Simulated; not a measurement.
# Hg2F: a trial structure relaxed

Where does Hg2F go from the start given, anti-rutile type (P4_2/mnm, No. 136)?

Method: DFT PBE, scalar-relativistic, plane waves, PAW.

1 further run of the same task is left out (it didn't finish).

## Step 1: Starting point

It takes space group P4_2/mnm (No. 136, tetragonal). Conventional cell: a = 5.853 Å, b = 5.853 Å, c = 3.770 Å, α = 90.00°, β = 90.00°, γ = 90.00°. Around Hg (site symmetry m2m) lie 3 F at 2.48 to 2.53 Å. Around F (site symmetry mmm) lie 6 Hg at 2.48 to 2.53 Å.

As a file:

```
Hg F
1.0
     5.85325    0.00000    0.00000
     0.00000    5.85325    0.00000
     0.00000    0.00000    3.77008
Hg F
4 2
Direct
  0.30600 0.30600 0.00000
  0.19400 0.80600 0.50000
  0.69400 0.69400 0.00000
  0.80600 0.19400 0.50000
  0.00000 0.00000 0.00000
  0.50000 0.50000 0.50000
```

## Step 2: Probe: one point at the start

Input file input.yaml:

```yaml
crystal:
  lattice:
    - [5.8532469767, 0.0, 0.0]
    - [0.0, 5.8532469767, 0.0]
    - [0.0, 0.0, 3.7700822386]
  atoms:
    - { symbol: Hg, position: [0.306, 0.306, 0.0] }
    - { symbol: Hg, position: [0.194, 0.806, 0.5] }
    - { symbol: Hg, position: [0.694, 0.694, 0.0] }
    - { symbol: Hg, position: [0.806, 0.194, 0.5] }
    - { symbol: F, position: [0.0, 0.0, 0.0] }
    - { symbol: F, position: [0.5, 0.5, 0.5] }
basis:
  ecutwfc: 420
kpoints:
  mp_grid: { grid: [4, 4, 6] }
hamiltonian:
  xc: pbe
scf:
  occupations: { method: gaussian, width: 0.1 }
  lower_state_search: "off"
output:
  forces: true
  stress: true
  eigenvalues: true
```

The run is started by

```bash
$ dft run input.yaml --threads 1 --pin off --max-ram 2560MiB --backend cpu --events-out ev --progress --plain --runs-dir out
```

Standard output (excerpt; [...] marks lines left out):

```text
[...]
SCF converged after 8 iterations
Free energy (F): -56866.789450 eV
[...]
E sigma→0 (E₀):  -56866.776306 eV
Entropy (-TS):   -0.026288 eV (-4.381 meV/atom)
Fermi energy:    10.552188 eV
[...]
--- Forces (eV/Å), atoms counted from 1 ---
  atom   1  Hg    -0.25309284    -0.25309284     0.00000000
  atom   2  Hg     0.25309284    -0.25309284     0.00000000
  atom   3  Hg     0.25309284     0.25309284     0.00000000
  atom   4  Hg    -0.25309284     0.25309284     0.00000000
  atom   5  F      0.00000000    -0.00000000     0.00000000
  atom   6  F     -0.00000000     0.00000000     0.00000000
[...]
--- Stress (GPa, compression-positive) ---
        5.309972       0.000000       0.000000
        0.000000       5.309972       0.000000
        0.000000       0.000000       8.609863
  P = ⅓ Tr σ = 6.4099 GPa (64.099 kbar)
--- Band table (eV; the first three rows and the last of 24) ---
[...]
```

Wall time 8.6 s (1 thread of Arm Neoverse V2, shared host); peak memory 0.42 GiB.

The probe gives pressure 6.4 GPa, largest force 0.36 eV/Å, gap on this mesh none (metal). Stress or forces are large, so a loose relaxation on a coarse mesh comes first.

## Step 3: Rough relaxation on the coarse mesh

Changes to input.yaml since step 2:

```diff
@@ -15,3 +15,3 @@
 kpoints:
-  mp_grid: { grid: [4, 4, 6] }
+  mp_grid: { grid: [4, 4, 4] }
 hamiltonian:
@@ -25 +25,6 @@
   eigenvalues: true
+relax:
+  adjacent_minimum: "off"
+  f_tol: 0.04
+  max_steps: 70
+  cell: { stress_tol: 0.4 }
```

The run is started by

```bash
$ dft run input.yaml --threads 1 --pin off --max-ram 2560MiB --backend cpu --events-out ev --progress --plain --runs-dir out
```

Standard output:

```text
Warning: RAYON_NUM_THREADS=1 ignored (pool sized by the plan → 1); use --threads N
Engine: dft, aarch64-unknown-linux-gnu
Pseudopotentials: kind: paw
Pseudopotential: Hg, paw, valence charge 20, recommended cutoff 420 eV (normal), Hg.paw
Pseudopotential: F, paw, valence charge 7, recommended cutoff 420 eV (normal), F.paw
Functional definition: PBE
  parameter kappa = 0.804
  parameter beta = 0.06672455060314922
  exchange = pbe_x(kappa = kappa, mu = beta*pi^2/3)
  correlation = pbe_c(beta = beta)
Crystal: 6 atoms, lattice volume = 129.165 Å³
Basis set: ecut = 420 eV, 2521 PW (Γ), exchange–correlation on 80×80×54 points (8 copies of the dense FFT grid, shifted against one another)
Bands: 57, of which v1, the nominal top of the filled ones, is band 47 counted from 1 (46 counted from 0)
Symmetry: 16 space group operations
Space group: P42/mnm (ITA 136), of the structure as read, at distance tolerance 5.1e-5 Å
k-points: 18 of 64
Non-local potential: Hg, projectors of the file, l = 0: 3, l = 1: 2, l = 2: 2, l = 3: 1
Non-local potential: F, projectors of the file, l = 0: 2, l = 1: 2, l = 2: 1
PAW form: soft (Blöchl's): semilocal exchange-correlation on the pseudo side does not see the compensation charge
PAW one-centre angular grid: Hg, 590 points (default); XC on 64 Gauss nodes
PAW one-centre angular grid: F, 110 points (default); XC on 64 Gauss nodes
Initial density: superposition of atomic densities (neutral atoms: chi_scale 0, normalization atom), corrected by the library's trained network
Initial wavefunctions: pseudopotential atomic-orbital guess
Functional: x = pbe(κ = 0.804, μ = 0.2195149727645171), c = pbe(β = 0.06672455060314922)
SCF iter   1: F=—  HF=-56866.819848 eV  |F-HF|=—  |Δ(HF+E_count)|=         —  Δρ=3.34e-3  dr2=1.98e-2  ethr=1.77e-3  ⟨swp⟩=5.7  Hψ=3453  notcnv=0  defer=19
preconditioner: auto → LDOS  [insulator: Δε(μ)=0.146 eV  Ē_g=11.693 eV  σ=0.100 eV  W_gap=0.60  n_scr=38 (ndim 8)  ℏωp=25.7 eV  f_vac=0.039  D(μ)=4.38/eV (n_scr^D=38)  ε∞_Penn≈5.8  β→1.0]
SCF iter   2: F=—  HF=-56866.821209 eV  |F-HF|=—  |Δ(HF+E_count)|=   1.36e-3  Δρ=2.56e-3  dr2=9.06e-3  ethr=2.11e-5  ⟨swp⟩=3.4  Hψ=2061  notcnv=0  defer=38
SCF iter   3: F=—  HF=-56866.818623 eV  |F-HF|=—  |Δ(HF+E_count)|=   2.59e-3  Δρ=4.98e-4  dr2=4.99e-4  ethr=9.63e-6  ⟨swp⟩=2.0  Hψ=1625  notcnv=0  defer=38
SCF iter   4: F=—  HF=-56866.818573 eV  |F-HF|=—  |Δ(HF+E_count)|=   4.97e-5  Δρ=1.52e-4  dr2=3.93e-5  ethr=5.31e-7  ⟨swp⟩=2.0  Hψ=1481  notcnv=0  defer=38
SCF iter   5: F=—  HF=-56866.818733 eV  |F-HF|=—  |Δ(HF+E_count)|=   1.60e-4  Δρ=6.54e-5  dr2=5.87e-6  ethr=4.19e-8  ⟨swp⟩=2.2  Hψ=1510  notcnv=0  defer=38
SCF iter   6: F=—  HF=-56866.818732 eV  |F-HF|=—  |Δ(HF+E_count)|=   1.53e-6  Δρ=1.82e-5  dr2=3.04e-7  ethr=6.25e-9  ⟨swp⟩=2.0  Hψ=1738  notcnv=0  defer=38
SCF iter   7: F=-56866.818732 eV  HF=-56866.818732 eV  |F-HF|=3.22e-8  |Δ(HF+E_count)|=   1.11e-7  Δρ=6.04e-6  dr2=4.87e-8  ethr=1.06e-10  ⟨swp⟩=9.3  Hψ=4537  notcnv=0
SCF 1 converged in 7 iterations: F = -56866.818732 eV  dr2 = 4.87e-8
relax step   1: F+E_penalty+E_count = -56866.81873168 eV  Δ(F+E_penalty+E_count) = +0.000e0 eV  max|allowed force component| = 2.492e-1 eV/Å  Δτ_max = 0.0000 Å  P = +6.285 GPa  Ω = 129.165 Å³  (7 SCF iters, dr2 threshold 1.00e-7 eV, accepted)
[... from here on, the SCF cycles and remarks between the steps are left out ...]
relax step   2: F+E_penalty+E_count = -56867.16191829 eV  Δ(F+E_penalty+E_count) = -3.432e-1 eV  max|allowed force component| = 5.272e-2 eV/Å  Δτ_max = 0.0274 Å  P = +0.886 GPa  Ω = 144.483 Å³  energy of the carried Pulay correction = -2.059e-2 eV  (7 SCF iters, dr2 threshold 6.00e-7 eV, accepted)
relax step   3: F+E_penalty+E_count = -56867.18575793 eV  Δ(F+E_penalty+E_count) = -2.384e-2 eV  max|allowed force component| = 1.808e-2 eV/Å  Δτ_max = 0.0096 Å  P = +0.051 GPa  Ω = 147.332 Å³  energy of the carried Pulay correction = -2.416e-2 eV  (7 SCF iters, dr2 threshold 6.00e-7 eV, accepted)
relax step   4: F+E_penalty+E_count = -56867.20816208 eV  Δ(F+E_penalty+E_count) = -2.240e-2 eV  max|allowed force component| = 1.921e-2 eV/Å  Δτ_max = 0.0300 Å  P = -0.640 GPa  Ω = 148.655 Å³  energy of the carried Pulay correction = -2.580e-2 eV  (7 SCF iters, dr2 threshold 6.00e-7 eV, accepted)
relax step   5: F+E_penalty+E_count = -56867.26544399 eV  Δ(F+E_penalty+E_count) = -5.728e-2 eV  max|allowed force component| = 6.558e-3 eV/Å  Δτ_max = 0.0528 Å  P = -1.034 GPa  Ω = 146.815 Å³  energy of the carried Pulay correction = -2.352e-2 eV  (8 SCF iters, dr2 threshold 6.00e-7 eV, accepted)
relax step   6: F+E_penalty+E_count = -56867.27257414 eV  Δ(F+E_penalty+E_count) = -7.130e-3 eV  max|allowed force component| = 1.631e-1 eV/Å  Δτ_max = 0.0514 Å  P = -1.608 GPa  Ω = 143.815 Å³  energy of the carried Pulay correction = -1.974e-2 eV  (8 SCF iters, dr2 threshold 6.00e-7 eV, accepted)
relax step   7: F+E_penalty+E_count = -56867.30470944 eV  Δ(F+E_penalty+E_count) = -3.214e-2 eV  max|allowed force component| = 1.173e-1 eV/Å  Δτ_max = 0.0251 Å  P = +1.321 GPa  Ω = 136.913 Å³  energy of the carried Pulay correction = -1.071e-2 eV  (7 SCF iters, dr2 threshold 6.00e-7 eV, accepted)
relax step   8: F+E_penalty+E_count = -56867.32456747 eV  Δ(F+E_penalty+E_count) = -1.986e-2 eV  max|allowed force component| = 4.547e-2 eV/Å  Δτ_max = 0.0113 Å  P = +0.156 GPa  Ω = 139.044 Å³  energy of the carried Pulay correction = -1.354e-2 eV  (6 SCF iters, dr2 threshold 6.00e-7 eV, accepted)
relax step   9: F+E_penalty+E_count = -56867.32735712 eV  Δ(F+E_penalty+E_count) = -2.790e-3 eV  max|allowed force component| = 1.198e-2 eV/Å  Δτ_max = 0.0077 Å  P = +0.138 GPa  Ω = 138.385 Å³  energy of the carried Pulay correction = -1.267e-2 eV  (6 SCF iters, dr2 threshold 4.98e-7 eV, accepted)
relax step  10: F+E_penalty+E_count = -56867.55469059 eV  Δ(F+E_penalty+E_count) = -2.273e-1 eV  max|allowed force component| = 2.103e-2 eV/Å  Δτ_max = 0.0000 Å  P = +2.260 GPa  Ω = 138.385 Å³  stress off target by 5.73e0 GPa  SCF on the basis re-selected at this cell (its energy is not comparable with the rows above)  (8 SCF iters)
relax step  11: F+E_penalty+E_count = -56867.73191509 eV  Δ(F+E_penalty+E_count) = -1.772e-1 eV  max|allowed force component| = 1.831e-2 eV/Å  Δτ_max = 0.0034 Å  P = +2.490 GPa  Ω = 137.371 Å³  energy of the carried Pulay correction = +8.106e-4 eV  (8 SCF iters, dr2 threshold 6.00e-7 eV, accepted)
relax step  12: F+E_penalty+E_count = -56867.88366308 eV  Δ(F+E_penalty+E_count) = -1.517e-1 eV  max|allowed force component| = 3.292e-2 eV/Å  Δτ_max = 0.0113 Å  P = +1.456 GPa  Ω = 141.235 Å³  energy of the carried Pulay correction = -5.053e-3 eV  (7 SCF iters, dr2 threshold 6.00e-7 eV, accepted)
relax step  13: F+E_penalty+E_count = -56867.98047718 eV  Δ(F+E_penalty+E_count) = -9.681e-2 eV  max|allowed force component| = 1.913e-2 eV/Å  Δτ_max = 0.0096 Å  P = +0.681 GPa  Ω = 144.036 Å³  energy of the carried Pulay correction = -1.027e-2 eV  (7 SCF iters, dr2 threshold 6.00e-7 eV, accepted)
relax step  14: F+E_penalty+E_count = -56868.01187170 eV  Δ(F+E_penalty+E_count) = -3.139e-2 eV  max|allowed force component| = 6.137e-3 eV/Å  Δτ_max = 0.0010 Å  P = -0.284 GPa  Ω = 147.441 Å³  energy of the carried Pulay correction = -1.763e-2 eV  (6 SCF iters, dr2 threshold 6.00e-7 eV, accepted)
relax step  15: F+E_penalty+E_count = -56867.97271781 eV  Δ(F+E_penalty+E_count) = +3.915e-2 eV  max|allowed force component| = 2.987e-1 eV/Å  Δτ_max = 0.0276 Å  P = +1.545 GPa  Ω = 141.149 Å³  energy of the carried Pulay correction = -5.959e-3 eV  (8 SCF iters, rejected (line search))
relax step  16: F+E_penalty+E_count = -56868.01581949 eV  Δ(F+E_penalty+E_count) = -3.948e-3 eV  max|allowed force component| = 2.211e-2 eV/Å  Δτ_max = 0.0028 Å  P = +0.017 GPa  Ω = 146.168 Å³  energy of the carried Pulay correction = -1.492e-2 eV  (8 SCF iters, accepted)
relax step  17: F+E_penalty+E_count = -56868.15089576 eV  Δ(F+E_penalty+E_count) = -1.351e-1 eV  max|allowed force component| = 2.149e-2 eV/Å  Δτ_max = 0.0000 Å  P = +1.090 GPa  Ω = 146.168 Å³  stress off target by 3.07e0 GPa  SCF on the basis re-selected at this cell (its energy is not comparable with the rows above)  (7 SCF iters)
relax step  18: F+E_penalty+E_count = -56868.19495703 eV  Δ(F+E_penalty+E_count) = -4.406e-2 eV  max|allowed force component| = 1.705e-2 eV/Å  Δτ_max = 0.0010 Å  P = +0.989 GPa  Ω = 147.695 Å³  energy of the carried Pulay correction = -2.358e-3 eV  (6 SCF iters, dr2 threshold 6.00e-7 eV, accepted)
relax step  19: F+E_penalty+E_count = -56868.24755812 eV  Δ(F+E_penalty+E_count) = -5.260e-2 eV  max|allowed force component| = 2.099e-3 eV/Å  Δτ_max = 0.0003 Å  P = +0.681 GPa  Ω = 150.707 Å³  energy of the carried Pulay correction = -7.339e-3 eV  (6 SCF iters, dr2 threshold 6.00e-7 eV, accepted)
relax step  20: F+E_penalty+E_count = -56868.29309679 eV  Δ(F+E_penalty+E_count) = -4.554e-2 eV  max|allowed force component| = 4.746e-4 eV/Å  Δτ_max = 0.0032 Å  P = +0.443 GPa  Ω = 154.051 Å³  energy of the carried Pulay correction = -1.391e-2 eV  (6 SCF iters, dr2 threshold 6.00e-7 eV, accepted)
relax step  21: F+E_penalty+E_count = -56868.30232073 eV  Δ(F+E_penalty+E_count) = -9.224e-3 eV  max|allowed force component| = 2.529e-3 eV/Å  Δτ_max = 0.0023 Å  P = -0.070 GPa  Ω = 158.638 Å³  energy of the carried Pulay correction = -2.444e-2 eV  (6 SCF iters, dr2 threshold 6.00e-7 eV, accepted)
relax step  22: F+E_penalty+E_count = -56868.36421184 eV  Δ(F+E_penalty+E_count) = -6.189e-2 eV  max|allowed force component| = 3.134e-3 eV/Å  Δτ_max = 0.0000 Å  P = +0.281 GPa  Ω = 158.638 Å³  stress off target by 1.08e0 GPa  SCF on the basis re-selected at this cell (its energy is not comparable with the rows above)  (7 SCF iters)
relax step  23: F+E_penalty+E_count = -56868.38279099 eV  Δ(F+E_penalty+E_count) = -1.858e-2 eV  max|allowed force component| = 5.947e-3 eV/Å  Δτ_max = 0.0018 Å  P = +0.239 GPa  Ω = 161.600 Å³  energy of the carried Pulay correction = -3.989e-3 eV  (6 SCF iters, dr2 threshold 6.00e-7 eV, accepted)
relax step  24: F+E_penalty+E_count = -56868.38671720 eV  Δ(F+E_penalty+E_count) = -3.926e-3 eV  max|allowed force component| = 4.007e-3 eV/Å  Δτ_max = 0.0035 Å  P = -0.095 GPa  Ω = 166.826 Å³  energy of the carried Pulay correction = -1.231e-2 eV  (6 SCF iters, dr2 threshold 6.00e-7 eV, accepted)
relax step  25: F+E_penalty+E_count = -56868.38661716 eV  Δ(F+E_penalty+E_count) = +1.000e-4 eV  max|allowed force component| = 2.779e-2 eV/Å  Δτ_max = 0.0033 Å  P = +0.190 GPa  Ω = 166.782 Å³  energy of the carried Pulay correction = -1.242e-2 eV  (7 SCF iters, accepted)
relax step  26: F+E_penalty+E_count = -56868.40844918 eV  Δ(F+E_penalty+E_count) = -2.183e-2 eV  max|allowed force component| = 2.782e-2 eV/Å  Δτ_max = 0.0000 Å  P = +0.288 GPa  Ω = 166.782 Å³  stress off target by 3.30e-1 GPa  SCF on the basis re-selected at this cell (its energy is not comparable with the rows above)  (6 SCF iters)
basis re-selected at this cell: Δ(F+E_penalty+E_count) = -2.183e-2 eV, ΔP = +0.097 GPa vs the last step (what re-selecting the basis moved, of the pressure what is left beyond the Pulay correction that the steps carried, after the strain that the cell walked since its last selection, with what the two solves' SCF thresholds leave and, on support functions, any second-order correction that the steps lacked; it is no measure of the basis error at this ecutwfc). The dense FFT grid was sized anew with the basis: this SCF ran on 36×36×45 points, the steps before it on 36×36×40, so part of this shift can come from that change (see relax.cell in the input reference). This SCF's stress stands 3.30e-1 GPa from its target on what of the cell is left free (relax.cell.stress_tol is 4.00e-1 GPa) and its largest allowed force component is 2.78e-2 eV/Å (relax.f_tol is 4.00e-2 eV/Å): within both
SCF converged after 6 iterations
Free energy (F): -56868.408449 eV
Harris-Foulkes:  -56868.408449 eV  (|F-HF|=1.00e-9)
Internal energy: -56868.390771 eV  (E = F + TS)
E sigma→0 (E₀):  -56868.399610 eV
Entropy (-TS):   -0.017678 eV (-2.946 meV/atom)
Fermi energy:    7.053677 eV
--- Per-component energies (eV) ---
  E_band       = -2151.525187
  E_kinetic    = 2825.596525
  E_local      = -14277.815213  (includes V_loc(G=0)·N_el)
  E_nonlocal   = 439.868001
  E_hartree    = 6007.013793
  E_xc         = -1037.389224
  E_vxc        = -1247.753671  (∫ρ·V_xc dr)
  E_paw        = -40181.852630  (= ΣΔE_a)
  E_vpaw       = -1905.457834  (= ΣTr[D̂ρ^β])
  E_aug_tail   = 0.007828  (compensation charges beyond the density's cutoff)
  E_ewald      = -10643.819852
  E_smearing   = -0.017678  (= −TS)
  E_closure    = 0.000000  (closes the sum)
  Σ components = -56868.408449   (vs F -56868.408449, Δ=0.00e0)
--- Forces (eV/Å), atoms counted from 1 ---
  atom   1  Hg     0.02781585     0.02781585     0.00000000
  atom   2  Hg    -0.02781585     0.02781585     0.00000000
  atom   3  Hg    -0.02781585    -0.02781585     0.00000000
  atom   4  Hg     0.02781585    -0.02781585     0.00000000
  atom   5  F     -0.00000000    -0.00000000     0.00000000
  atom   6  F      0.00000000     0.00000000     0.00000000
  max |Σ_I F_I| component: 5.55e-17 eV/Å
--- Stress (GPa, compression-positive) ---
        0.266412       0.000000       0.000000
        0.000000       0.266412       0.000000
        0.000000       0.000000       0.330257
  P = ⅓ Tr σ = 0.2877 GPa (2.877 kbar)
--- Band table (eV; the first three rows and the last of 18) ---
  k-point 0: bands = ["-107.1077", "-107.1077", "-107.1047", "-107.1047", "-55.6189", "-55.6186", "-55.5688", "-55.5688", "-55.5643", "-55.5640", "-55.5501", "-55.5493", "-55.5436", "-55.5436", "-55.5433", "-55.5433", "-15.4993", "-15.4904", "0.2070", "0.2223", "0.2822", "0.2822", "0.2822", "0.3673", "0.3673", "0.7710", "0.7858", "0.8771", "0.8966", "1.0425", "1.0425", "1.2229", "1.2666", "1.2666", "1.3979", "1.4016", "1.4631", "1.4631", "1.8230", "3.0185", "3.0292", "3.0292", "3.6071", "3.6071", "3.6633", "4.0613", "8.7080", "8.8676", "8.8676", "9.2449", "11.5804", "12.1314", "12.9445", "13.0394", "13.0394", "13.2362", "13.2362"]
[... 3 lines left out ...]
--- Relaxed structure (22 steps of the walk, 21 accepted, 4 SCFs on fresh bases) ---
  F+E_penalty+E_count = -56868.40844918 eV   max|allowed force component| = 2.782e-2 eV/Å   (the final SCF, on the basis selected at the relaxed cell)
  cell:  # Å, volume = 166.7821 Å³
    - [5.15428604231587, -8.641600817904755e-34, 0.0]
    - [-1.3101781885210435e-33, 5.15428604231587, 0.0]
    - [0.0, 0.0, 6.277870684194204]
  atoms:
    - { symbol: Hg, position: [0.31228902132957553, 0.31228902132957553, 0.0] }
    - { symbol: Hg, position: [0.1877109786704244, 0.8122890213295756, 0.49999999999999994] }
    - { symbol: Hg, position: [0.6877109786704243, 0.6877109786704243, 0.0] }
    - { symbol: Hg, position: [0.8122890213295757, 0.1877109786704244, 0.49999999999999994] }
    - { symbol: F, position: [7.270312604175813e-19, 4.862310977315009e-20, 0.0] }
    - { symbol: F, position: [0.49999999999999994, 0.49999999999999994, 0.49999999999999994] }
```

It took 3.5 min on 1 thread of Arm Neoverse V2, shared host; peak memory 0.46 GiB.

Relaxation path:

| step | E - E(step 1) (eV/cell) | largest force component (eV/Å) | pressure (GPa) | volume (Å³) |
| --- | --- | --- | --- | --- |
| 1 | 0.0000 | 0.2492 | 6.29 | 129.16 |
| 2 | -0.3432 | 0.0527 | 0.89 | 144.48 |
| 3 | -0.3670 | 0.0181 | 0.05 | 147.33 |
| 4 | -0.3894 | 0.0192 | -0.64 | 148.65 |
| 5 | -0.4467 | 0.0066 | -1.03 | 146.81 |
| 6 | -0.4538 | 0.1631 | -1.61 | 143.81 |
| 7 | -0.4860 | 0.1173 | 1.32 | 136.91 |
| 8 | -0.5058 | 0.0455 | 0.16 | 139.04 |
| 9 | -0.5086 | 0.0120 | 0.14 | 138.38 |
| 10 | -0.7360 | 0.0210 | 2.26 | 138.38 |
| 11 | -0.9132 | 0.0183 | 2.49 | 137.37 |
| 12 | -1.0649 | 0.0329 | 1.46 | 141.24 |
| 13 | -1.1617 | 0.0191 | 0.68 | 144.04 |
| 14 | -1.1931 | 0.0061 | -0.28 | 147.44 |
| 15 | -1.1540 | 0.2987 | 1.54 | 141.15 |
| 16 | -1.1971 | 0.0221 | 0.02 | 146.17 |
| 17 | -1.3322 | 0.0215 | 1.09 | 146.17 |
| 18 | -1.3762 | 0.0170 | 0.99 | 147.69 |
| 19 | -1.4288 | 0.0021 | 0.68 | 150.71 |
| 20 | -1.4744 | 0.0005 | 0.44 | 154.05 |
| 21 | -1.4836 | 0.0025 | -0.07 | 158.64 |
| 22 | -1.5455 | 0.0031 | 0.28 | 158.64 |
| 23 | -1.5641 | 0.0059 | 0.24 | 161.60 |
| 24 | -1.5680 | 0.0040 | -0.09 | 166.83 |
| 25 | -1.5679 | 0.0278 | 0.19 | 166.78 |
| 26 | -1.5897 | 0.0278 | 0.29 | 166.78 |

Step 1 is the start. Steps 10, 17, 22, 26 each repeat the geometry before them on a plane-wave basis chosen anew, so the energy can jump there without any move. Step 15 was tried and not accepted.

|  | before | after | change |
| --- | --- | --- | --- |
| a (Å) | 5.853 | 5.154 | -11.9 % |
| b (Å) | 5.853 | 5.154 | -11.9 % |
| c (Å) | 3.770 | 6.278 | +66.5 % |
| volume (Å³/atom) | 21.53 | 27.80 | +29.1 % |
| shortest distance (Å) | 2.476 | 2.276 | -8.1 % |
| space group (0.01 Å) | P4_2/mnm | P4_2/mnm | same |

The end holds layers, chains or molecules that no bond joins, and this functional has no dispersion term, so the space between them comes out too large.

Forces and stress were held to the start's 16 operations: a distortion of lower symmetry was not tested.

(Part 1 of 2 ends here.)
